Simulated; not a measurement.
The system is SiTe.

```xyz
2
Lattice="3.7143 0.0000 0.0000 -1.8572 3.2167 0.0000 0.0000 0.0000 4.9764" Properties=species:S:1:pos:R:3 pbc="T T T"
Si    0.0000    0.0000    2.4882
Te    0.0000    0.0000    0.0000
```

The cell was built by a generator and needn't be a form met in nature.

```yaml
Program: an electronic-structure code
Task: relaxation of cell and atoms
Functional: HSEsol
Potentials_or_basis: built-in PAW
Cutoff: "420 eV (not typed: the program's choice for these potentials)"
k_mesh: 4 × 4 × 3
Occupations: fermi-dirac, width 0.05 eV
Spin: no spin polarisation
```

At the start: volume 29.73 Å³/atom.

Question: How do energy, volume and symmetry change on relaxing?

Answer: It ends after 11 steps and the volume is 23.63 Å³/atom (-20.5 %); space group P6/mmm (No. 191, to 0.05 Å).

Step by step:
```tsv
step	energy change (eV)	largest force (eV/Å)	volume (Å³)
1	0.0000	0.0000	59.46
2	-0.3066	0.0000	54.58
3	-0.8449	0.0000	53.89
4	-1.3399	0.0000	51.00
5	-1.5192	0.0000	46.52
6	-1.5229	0.0000	47.49
7	-1.5234	0.0000	47.25
8	-1.5234	0.0000	47.26
9	-1.5233	0.0000	47.26
10	-1.5233	0.0000	47.27
11	-1.5233	0.0000	47.27
```

Final structure:
```
Si Te
1.0
     3.10193    0.00000    0.00000
    -1.55097    2.68635    0.00000
     0.00000    0.00000    5.67233
Si Te
1 1
Direct
  0.00000 0.00000 0.50000
  0.00000 0.00000 0.00000
```

Caveat: the k mesh is coarse (spacing up to 0.49 Å⁻¹), so the values aren't converged, least of all with exact exchange; the volume moved by over 15 %; the plane-wave basis is chosen anew once the cell has moved, so the energies of steps on either side of that aren't comparable; the PAW data sets come from PBE, with cores solved anew for the run's functional, which leaves a small shift of forces and pressure.

Cost: the HSEsol cell relaxation behind this (2 atoms in its input) took 69 s of wall time on one NVIDIA H100 GPU, with 2 threads of AMD EPYC 7R13 (Zen 3). The host was shared, and the program was a development build.
